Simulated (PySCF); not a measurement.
# MnF6 (-3): ligand-field states, part 2 of 3

PySCF 2.14.0. Atoms count from 0. Earlier steps stand in the parts before.

## 5. Ligand-field states: state-averaged CASSCF (polar angle and twist at [54.7356, 45]°) in water

Job settings and geometry (Å):

```
{"job": {"kind": "lf", "basis": {"metal": "x2c-TZVPall", "ligand": "x2c-SVPall"}, "nevpt": true, "solvent": "water", "reuse": true}, "charge": -3, "metal": "Mn", "open_shell": "d4"}
Mn     0.000000     0.000000     0.000000
F      1.467200    -0.607734     1.122947
F     -0.207287     1.574499     1.122947
F     -1.259913    -0.966765     1.122947
F      1.467200     0.607734    -1.122947
F     -1.259913     0.966765    -1.122947
F     -0.207287    -1.574499    -1.122947
```

With the program's defaults for keys left out, this is: state-averaged CASSCF of the metal d shell, SC-NEVPT2 on the averaged canonical orbitals, state-interaction spin-orbit coupling.

The log of the run:

```text
basis functions 132, electrons 82, active (4e, 5o)
start from the orbitals of the previous structure
stage 1: DIIS on the effective Fock matrix, level shift 0.30
cycle   1  E = -1753.0601359071  dE = -1.753e+03  max|g| = 1.525e+00
cycle   2  E = -1754.2829388229  dE = -1.223e+00  max|g| = 2.945e-01
cycle   3  E = -1754.3668752871  dE = -8.394e-02  max|g| = 7.602e-02
cycle   4  E = -1754.3698601168  dE = -2.985e-03  max|g| = 4.913e-02
cycle   5  E = -1754.3733214611  dE = -3.461e-03  max|g| = 5.767e-02
cycle   6  E = -1754.3812874203  dE = -7.966e-03  max|g| = 3.736e-02
cycle   7  E = -1754.3826037008  dE = -1.316e-03  max|g| = 3.101e-02
cycle   8  E = -1754.3842685025  dE = -1.665e-03  max|g| = 2.378e-02
cycle   9  E = -1754.3842856688  dE = -1.717e-05  max|g| = 2.766e-02
cycle  10  E = -1754.3841809599  dE =  1.047e-04  max|g| = 2.897e-02
cycle  11  E = -1754.3839817926  dE =  1.992e-04  max|g| = 3.092e-02
cycle  12  E = -1754.3835431892  dE =  4.386e-04  max|g| = 3.455e-02
cycle  13  E = -1754.3829043629  dE =  6.388e-04  max|g| = 3.971e-02
cycle  14  E = -1754.3817095669  dE =  1.195e-03  max|g| = 4.769e-02
cycle  15  E = -1754.3798444533  dE =  1.865e-03  max|g| = 6.152e-02
stage 2: quasi-Newton rotations from the point of smallest gradient
cycle  17  E = -1754.3862366008  dE = -1.968e-03  max|g| = 7.721e-03
cycle  18  E = -1754.3863857507  dE = -1.491e-04  max|g| = 7.228e-03
cycle  19  E = -1754.3864137010  dE = -2.795e-05  max|g| = 5.893e-04
cycle  20  E = -1754.3864145414  dE = -8.403e-07  max|g| = 1.077e-04
cycle  21  E = -1754.3864145928  dE = -5.136e-08  max|g| = 3.030e-05
cycle  22  E = -1754.3864145971  dE = -4.338e-09  max|g| = 9.256e-06
converged average energy = -1754.3864145971

 mult deg   label        CASSCF/cm-1   NEVPT2/cm-1
   5   2   5E                  0.0           0.0
   3   1   3A2             13446.9        9346.2
   3   2   3E              13868.9        9891.4
   5   2   5E              11644.3       14351.7
   5   1   5A1             11967.3       14766.0
   1   2   1E              24958.3       20084.2
   1   1   1A1             25543.2       20693.5
   3   2   3E              22287.6       21448.7
   3   2   3E              23621.1       21944.5
   3   1   3A2             23913.0       22301.0
   1   2   1E              26414.4       22599.1
   3   1   3A1             24361.3       22729.8
   3   2   3E              24671.6       23126.4
   3   1   3A2             26679.3       24657.0
   3   1   3A1             27232.9       24792.9
   1   1   1A1             31880.9       27155.8
   3   2   3E              30876.7       28180.0
   1   1   1A1             33701.2       31596.5
   1   2   1E              34029.4       31951.4
   1   1   1A2             33624.9       32419.9
   1   2   1E              35769.3       33542.5
   3   1   3A2             33091.6       33740.0
   1   1   1A2             36184.3       34089.7
   3   2   3E              33391.2       34233.3
   3   1   3A2             35207.4       34962.1
   3   2   3E              35405.0       35096.8
   3   2   3E              34382.6       35118.6
   3   1   3A1             34975.5       35859.6
   1   2   1E              40396.8       36679.1
   3   2   3E              42890.3       39418.0
   3   1   3A1             43153.3       39579.4
   3   2   3E              41979.3       40132.4
   3   2   3E              41097.5       41358.7
   3   1   3A1             41139.0       41403.2
   1   2   1E              44160.2       45164.6
   1   2   1E              46305.5       45287.8
   1   1   1A1             47194.4       45389.8
   1   1   1A1             44502.8       45584.8
   3   2   3E              43864.4       45638.2
   3   1   3A2             43889.3       45714.6
   1   2   1E              52537.9       49757.0
   1   1   1A2             51593.5       50248.4
   1   1   1A1             53132.4       50274.5
   1   2   1E              51674.4       50474.9
   1   1   1A1             57147.2       52969.8
   1   2   1E              56669.1       54438.0
   1   1   1A1             57968.8       55044.5
   1   2   1E              58004.8       55107.7
   1   1   1A2             57198.7       55315.9
   1   1   1A2             59343.8       56313.2
   3   2   3E              62617.2       56961.1
   3   1   3A2             62879.7       57360.2
   3   1   3A2             68097.8       63155.3
   3   1   3A2             69823.2       64956.8
   3   2   3E              69555.1       65400.2
   3   2   3E              70069.2       66116.4
   3   1   3A1             69602.4       66318.3
   1   1   1A2             71232.3       66462.6
   1   2   1E              71660.4       66982.1
   1   2   1E              74016.1       69081.2

spin-orbit levels / cm-1
      0.00  x1  5E 1.00
      5.66  x2  5E 1.00
     16.01  x1  5E 1.00
     22.52  x2  5E 1.00
     32.05  x2  5E 1.00
     39.00  x1  5E 1.00
     42.88  x1  5E 1.00
   9315.35  x1  3A2 0.89 3E 0.11
   9367.36  x2  3A2 0.96 3E 0.04
   9814.72  x1  3E 1.00
   9853.94  x1  3E 0.89 3A2 0.11
   9955.00  x2  3E 0.96 3A2 0.04
  10046.68  x2  3E 1.00
  14195.68  x1  5E 1.00
  14195.74  x1  5E 1.00
  14262.56  x2  5E 0.95 5A1 0.05
  14327.77  x2  5E 0.89 5A1 0.11
  14369.61  x1  5E 0.81 5A1 0.18
  14467.96  x1  5E 1.00
  14521.60  x2  5E 0.93 5A1 0.07
  14817.39  x2  5A1 0.95 5E 0.05
  14870.04  x2  5A1 0.82 5E 0.17
  14882.18  x1  5A1 0.81 5E 0.18
  20002.77  x2  1E 0.94
  20573.88  x1  1A1 0.89 3E 0.06
  21475.27  x2  3E 1.00
  21475.56  x1  3E 0.99
  21515.73  x1  3E 0.97
  21515.75  x1  3E 0.97
  21540.04  x1  3E 0.94 1A1 0.06
```

It took 8 s on 1 thread of Arm Neoverse V2, shared host; peak memory 0.33 GiB.

From this job:

| quantity | value |
| --- | --- |
| spin-orbit constant ζ | 342 cm⁻¹ |

Powder susceptibility:

| T (K) | χT (cm³ K/mol) | μ(eff) |
| --- | --- | --- |
| 2 | 1.066 | 2.92 |
| 20 | 2.740 | 4.68 |
| 100 | 2.930 | 4.84 |
| 300 | 2.955 | 4.86 |

## 6. Ligand-field states: state-averaged CASSCF (polar angle and twist at [52, 30]°) in water

Job settings and geometry (Å):

```
{"job": {"kind": "lf", "basis": {"metal": "x2c-TZVPall", "ligand": "x2c-SVPall"}, "nevpt": true, "solvent": "water", "reuse": true}, "charge": -3, "metal": "Mn", "open_shell": "d4"}
Mn     0.000000     0.000000     0.000000
F      1.480456    -0.396687     1.197462
F     -0.396687     1.480456     1.197462
F     -1.083769    -1.083769     1.197462
F      1.480456     0.396687    -1.197462
F     -1.083769     1.083769    -1.197462
F     -0.396687    -1.480456    -1.197462
```

Method: state-averaged CASSCF of the metal d shell, SC-NEVPT2 on the averaged canonical orbitals, state-interaction spin-orbit coupling.

The log of the run:

```text
basis functions 132, electrons 82, active (4e, 5o)
start from the orbitals of the previous structure
stage 1: DIIS on the effective Fock matrix, level shift 0.30
cycle   1  E = -1753.2958123154  dE = -1.753e+03  max|g| = 1.222e+00
cycle   2  E = -1754.2899154731  dE = -9.941e-01  max|g| = 2.248e-01
cycle   3  E = -1754.3565546350  dE = -6.664e-02  max|g| = 6.358e-02
cycle   4  E = -1754.3567609207  dE = -2.063e-04  max|g| = 5.452e-02
cycle   5  E = -1754.3593648630  dE = -2.604e-03  max|g| = 6.431e-02
cycle   6  E = -1754.3650402203  dE = -5.675e-03  max|g| = 4.195e-02
cycle   7  E = -1754.3675143051  dE = -2.474e-03  max|g| = 3.172e-02
cycle   8  E = -1754.3693558826  dE = -1.842e-03  max|g| = 2.484e-02
cycle   9  E = -1754.3693613325  dE = -5.450e-06  max|g| = 2.767e-02
cycle  10  E = -1754.3692652442  dE =  9.609e-05  max|g| = 2.980e-02
cycle  11  E = -1754.3690801109  dE =  1.851e-04  max|g| = 3.148e-02
cycle  12  E = -1754.3686788993  dE =  4.012e-04  max|g| = 3.442e-02
cycle  13  E = -1754.3680301891  dE =  6.487e-04  max|g| = 4.101e-02
cycle  14  E = -1754.3664039882  dE =  1.626e-03  max|g| = 5.271e-02
cycle  15  E = -1754.3648460508  dE =  1.558e-03  max|g| = 6.523e-02
stage 2: quasi-Newton rotations from the point of smallest gradient
cycle  17  E = -1754.3710332261  dE = -1.677e-03  max|g| = 5.762e-03
cycle  18  E = -1754.3711636985  dE = -1.305e-04  max|g| = 2.094e-03
cycle  19  E = -1754.3711680628  dE = -4.364e-06  max|g| = 1.582e-03
cycle  20  E = -1754.3711691853  dE = -1.123e-06  max|g| = 1.325e-04
cycle  21  E = -1754.3711692220  dE = -3.667e-08  max|g| = 6.813e-05
cycle  22  E = -1754.3711692302  dE = -8.237e-09  max|g| = 1.467e-05
cycle  23  E = -1754.3711692306  dE = -3.834e-10  max|g| = 4.795e-06
converged average energy = -1754.3711692306

 mult deg   label        CASSCF/cm-1   NEVPT2/cm-1
   5   2   5E                  0.0           0.0
   3   1   3A2             14137.6       10144.2
   3   2   3E              15550.2       11969.4
   5   2   5E              10397.9       12785.5
   5   1   5A1             10716.1       13423.3
   1   2   1E              24926.0       20333.3
   3   2   3E              22167.9       21264.8
   3   2   3E              23300.4       21617.5
   1   1   1A1             26922.8       21787.7
   3   1   3A1             23955.6       22288.5
   3   1   3A2             24022.9       22450.9
   3   2   3E              25062.7       23564.5
   3   1   3A2             26472.5       24408.2
   3   1   3A1             27062.9       24597.7
   1   2   1E              28068.0       24604.9
   3   2   3E              29604.9       27410.5
   1   1   1A1             33679.6       30015.6
   1   1   1A1             32912.9       30719.4
   1   2   1E              33948.8       31622.9
   1   1   1A2             33093.2       31651.0
   3   1   3A2             32244.7       32576.8
   3   2   3E              32826.1       32864.1
   3   2   3E              32387.8       33293.9
   3   1   3A2             33762.6       33327.8
   1   2   1E              35919.1       33755.8
   3   2   3E              35018.3       34558.4
   1   1   1A2             37119.4       35532.6
   3   1   3A1             34973.2       35791.5
   1   2   1E              39725.6       36548.4
   3   2   3E              40161.8       37865.8
   3   2   3E              38539.2       38431.3
   3   1   3A1             39574.4       39719.7
   3   1   3A1             43213.5       39748.7
   3   2   3E              42327.3       41317.7
   3   2   3E              42615.8       41694.3
   1   2   1E              42872.8       42933.1
   3   1   3A2             41494.6       43145.0
   1   2   1E              45167.3       43786.4
   1   1   1A1             45970.2       43983.8
   1   1   1A1             43448.9       44302.2
   1   2   1E              49703.3       48352.9
   1   1   1A2             49543.4       48575.7
   1   2   1E              50297.8       48851.7
   1   1   1A1             53541.3       50169.2
   1   2   1E              54904.3       50798.9
   1   1   1A1             56769.6       53095.0
   1   1   1A1             55608.9       54008.8
   1   2   1E              57323.5       54344.0
   1   1   1A2             58251.6       54869.1
   1   1   1A2             56969.1       54887.0
   3   2   3E              61356.7       55236.1
   3   1   3A2             62888.5       57396.5
   3   1   3A2             66962.3       61547.4
   3   2   3E              66649.7       61811.6
   3   1   3A1             66286.8       62256.6
   3   1   3A2             68131.3       62925.5
   1   1   1A2             68694.6       62927.7
   1   2   1E              71283.4       66128.8
   3   2   3E              70537.7       66405.1
   1   1   1A1             70134.3       67129.2

spin-orbit levels / cm-1
      0.00  x2  5E 1.00
     25.85  x1  5E 1.00
     47.94  x1  5E 1.00
     77.59  x2  5E 1.00
    117.84  x2  5E 1.00
    158.84  x1  5E 1.00
    158.94  x1  5E 1.00
  10208.01  x1  3A2 0.99
  10239.88  x2  3A2 1.00
  11920.89  x1  3E 0.99
  11924.72  x1  3E 1.00
  12063.80  x2  3E 0.99
  12188.80  x2  3E 1.00
  12624.91  x2  5E 1.00
  12740.08  x2  5E 0.98
  12852.62  x2  5E 0.97
  12946.81  x1  5E 0.93 5A1 0.07
  12990.76  x1  5E 1.00
  13088.30  x2  5E 0.96 5A1 0.03
  13518.21  x2  5A1 0.98
  13542.68  x2  5A1 0.94 5E 0.06
  13549.25  x1  5A1 0.93 5E 0.07
  20273.60  x1  1E 0.91 3E 0.03
  20273.64  x1  1E 0.91 3E 0.03
  21183.81  x1  3E 0.46 3E 0.32 1A1 0.20
  21334.11  x1  3E 0.99
  21334.14  x1  3E 0.99
  21346.09  x1  3E 0.92 3E 0.08
  21378.45  x1  3E 0.95 1E 0.03
  21378.48  x1  3E 0.95 1E 0.03
```

It took 8.1 s on 1 thread of Arm Neoverse V2, shared host; peak memory 0.33 GiB.

In short:

| quantity | value |
| --- | --- |
| spin-orbit constant ζ | 341 cm⁻¹ |

Powder susceptibility:

| T (K) | χT (cm³ K/mol) | μ(eff) |
| --- | --- | --- |
| 2 | 1.666 | 3.65 |
| 20 | 2.232 | 4.22 |
| 100 | 2.725 | 4.67 |
| 300 | 2.897 | 4.81 |

## 7. Ligand-field states: state-averaged CASSCF (polar angle and twist at [50, 15]°) in water

Job settings and geometry (Å):

```
{"job": {"kind": "lf", "basis": {"metal": "x2c-TZVPall", "ligand": "x2c-SVPall"}, "nevpt": true, "solvent": "water", "reuse": true}, "charge": -3, "metal": "Mn", "open_shell": "d4"}
Mn     0.000000     0.000000     0.000000
F      1.477210    -0.194478     1.250222
F     -0.570182     1.376540     1.250222
F     -0.907028    -1.182062     1.250222
F      1.477210     0.194478    -1.250222
F     -0.907028     1.182062    -1.250222
F     -0.570182    -1.376540    -1.250222
```

Level: state-averaged CASSCF of the metal d shell, SC-NEVPT2 on the averaged canonical orbitals, state-interaction spin-orbit coupling.

The log of the run:

```text
basis functions 132, electrons 82, active (4e, 5o)
start from the orbitals of the previous structure
stage 1: DIIS on the effective Fock matrix, level shift 0.30
cycle   1  E = -1753.4399152183  dE = -1.753e+03  max|g| = 1.277e+00
cycle   2  E = -1754.2859404735  dE = -8.460e-01  max|g| = 1.916e-01
cycle   3  E = -1754.3440245900  dE = -5.808e-02  max|g| = 6.286e-02
cycle   4  E = -1754.3425669176  dE =  1.458e-03  max|g| = 7.820e-02
cycle   5  E = -1754.3440360381  dE = -1.469e-03  max|g| = 8.634e-02
cycle   6  E = -1754.3485866639  dE = -4.551e-03  max|g| = 6.431e-02
cycle   7  E = -1754.3520134932  dE = -3.427e-03  max|g| = 5.149e-02
cycle   8  E = -1754.3537649447  dE = -1.751e-03  max|g| = 4.046e-02
cycle   9  E = -1754.3535708429  dE =  1.941e-04  max|g| = 3.829e-02
cycle  10  E = -1754.3533074808  dE =  2.634e-04  max|g| = 3.960e-02
cycle  11  E = -1754.3529240769  dE =  3.834e-04  max|g| = 4.144e-02
cycle  12  E = -1754.3521242974  dE =  7.998e-04  max|g| = 4.371e-02
cycle  13  E = -1754.3508293509  dE =  1.295e-03  max|g| = 5.423e-02
cycle  14  E = -1754.3483782100  dE =  2.451e-03  max|g| = 6.952e-02
cycle  15  E = -1754.3454892549  dE =  2.889e-03  max|g| = 8.579e-02
stage 2: quasi-Newton rotations from the point of smallest gradient
cycle  17  E = -1754.3563691052  dE = -2.798e-03  max|g| = 1.565e-02
cycle  18  E = -1754.3566197530  dE = -2.506e-04  max|g| = 1.169e-02
cycle  19  E = -1754.3567012481  dE = -8.150e-05  max|g| = 7.457e-04
cycle  20  E = -1754.3567023148  dE = -1.067e-06  max|g| = 2.337e-04
cycle  21  E = -1754.3567024550  dE = -1.403e-07  max|g| = 9.727e-05
cycle  22  E = -1754.3567024677  dE = -1.263e-08  max|g| = 2.305e-05
cycle  23  E = -1754.3567024688  dE = -1.109e-09  max|g| = 5.555e-06
converged average energy = -1754.3567024688

 mult deg   label        CASSCF/cm-1   NEVPT2/cm-1
   5   2   5E                  0.0           0.0
   3   1   3A2             14949.8       11070.3
   5   2   5E               9090.1       11111.3
   5   1   5A1              9589.0       12193.9
   3   2   3E              18178.9       15192.5
   1   2   1E              24832.3       20382.6
   3   2   3E              21978.4       20958.6
   3   2   3E              22762.2       21142.6
   1   1   1A1             27450.9       21713.4
   3   1   3A1             23473.9       21761.7
   3   1   3A2             23587.0       21926.4
   3   2   3E              25718.8       24032.2
   3   1   3A1             26798.7       24298.9
   3   1   3A2             26564.8       24304.6
   3   2   3E              26983.7       24868.3
   1   2   1E              30507.9       27990.8
   1   1   1A1             32455.1       30677.0
   1   1   1A2             32422.7       30756.2
   1   2   1E              33605.4       30763.8
   3   1   3A2             32656.0       31939.7
   3   2   3E              32144.7       32051.9
   3   1   3A2             31746.9       32179.9
   3   2   3E              31112.0       32296.5
   3   2   3E              34428.5       34080.8
   3   2   3E              35792.2       34753.3
   1   2   1E              37006.4       34836.7
   3   2   3E              38174.3       35218.2
   1   1   1A1             37470.4       35288.9
   1   2   1E              37825.1       35408.2
   3   1   3A1             35149.0       35531.1
   3   1   3A1             37685.1       37892.5
   1   1   1A2             39072.8       38313.9
   3   2   3E              42036.1       39211.0
   3   1   3A2             38281.1       39450.7
   3   1   3A1             43409.1       40296.2
   1   2   1E              42214.0       41116.3
   3   2   3E              41439.4       42012.1
   1   2   1E              43810.3       42144.4
   1   1   1A1             44663.9       42549.9
   1   1   1A1             42399.4       42865.6
   1   2   1E              47534.7       44757.5
   1   1   1A2             46232.1       44891.4
   1   2   1E              46537.1       45653.5
   1   1   1A1             50756.2       47785.2
   1   2   1E              54615.9       50527.7
   1   2   1E              56247.2       52886.9
   1   1   1A1             54723.8       53054.1
   1   1   1A1             56147.0       53377.8
   1   1   1A2             57493.8       53716.6
   3   2   3E              60327.0       53781.7
   1   1   1A2             56363.9       54324.5
   3   1   3A2             62354.4       56976.1
   3   1   3A1             63273.6       58354.3
   3   2   3E              64097.4       58561.6
   3   1   3A2             66063.3       59935.8
   1   1   1A2             66709.0       60050.3
   1   1   1A1             66925.0       61060.8
   3   1   3A2             66823.2       61485.9
   1   2   1E              70679.4       65037.8
   3   2   3E              70491.2       66111.1

spin-orbit levels / cm-1
      0.00  x2  5E 1.00
     55.09  x1  5E 1.00
     79.78  x1  5E 1.00
    139.36  x2  5E 1.00
    213.15  x2  5E 1.00
    289.94  x2  5E 1.00
  10947.88  x1  5E 0.99
  10948.71  x1  5E 1.00
  11106.98  x1  5E 0.99
  11107.00  x1  5E 0.99
  11191.16  x1  3A2 0.99
  11231.97  x1  3A2 0.95 5E 0.05
  11231.99  x1  3A2 0.95 5E 0.05
  11261.34  x1  5E 0.95 3A2 0.04
  11261.36  x1  5E 0.95 3A2 0.04
  11404.11  x1  5E 0.99
  11412.06  x1  5E 1.00
  11551.54  x2  5E 0.99
  12344.44  x2  5A1 1.00
  12352.33  x2  5A1 0.99
  12354.82  x1  5A1 0.99
  15193.93  x1  3E 0.99
  15201.31  x1  3E 1.00
  15338.71  x2  3E 1.00
  15463.87  x2  3E 0.99
  20327.21  x1  1E 0.84 3E 0.05 3E 0.05
  20327.22  x1  1E 0.84 3E 0.05 3E 0.05
  20922.94  x1  3E 0.49 3E 0.36 1A1 0.12
  21061.17  x1  3E 0.66 3E 0.33
  21088.55  x2  3E 0.99
```

Run time: 8.1 s. Hardware: 1 thread of Arm Neoverse V2, shared host; peak memory 0.33 GiB.

From this job:

| quantity | value |
| --- | --- |
| spin-orbit constant ζ | 340 cm⁻¹ |

Powder susceptibility:

| T (K) | χT (cm³ K/mol) | μ(eff) |
| --- | --- | --- |
| 2 | 1.386 | 3.33 |
| 20 | 1.754 | 3.75 |
| 100 | 2.385 | 4.37 |
| 300 | 2.770 | 4.71 |

(Part 2 of 3 ends here.)
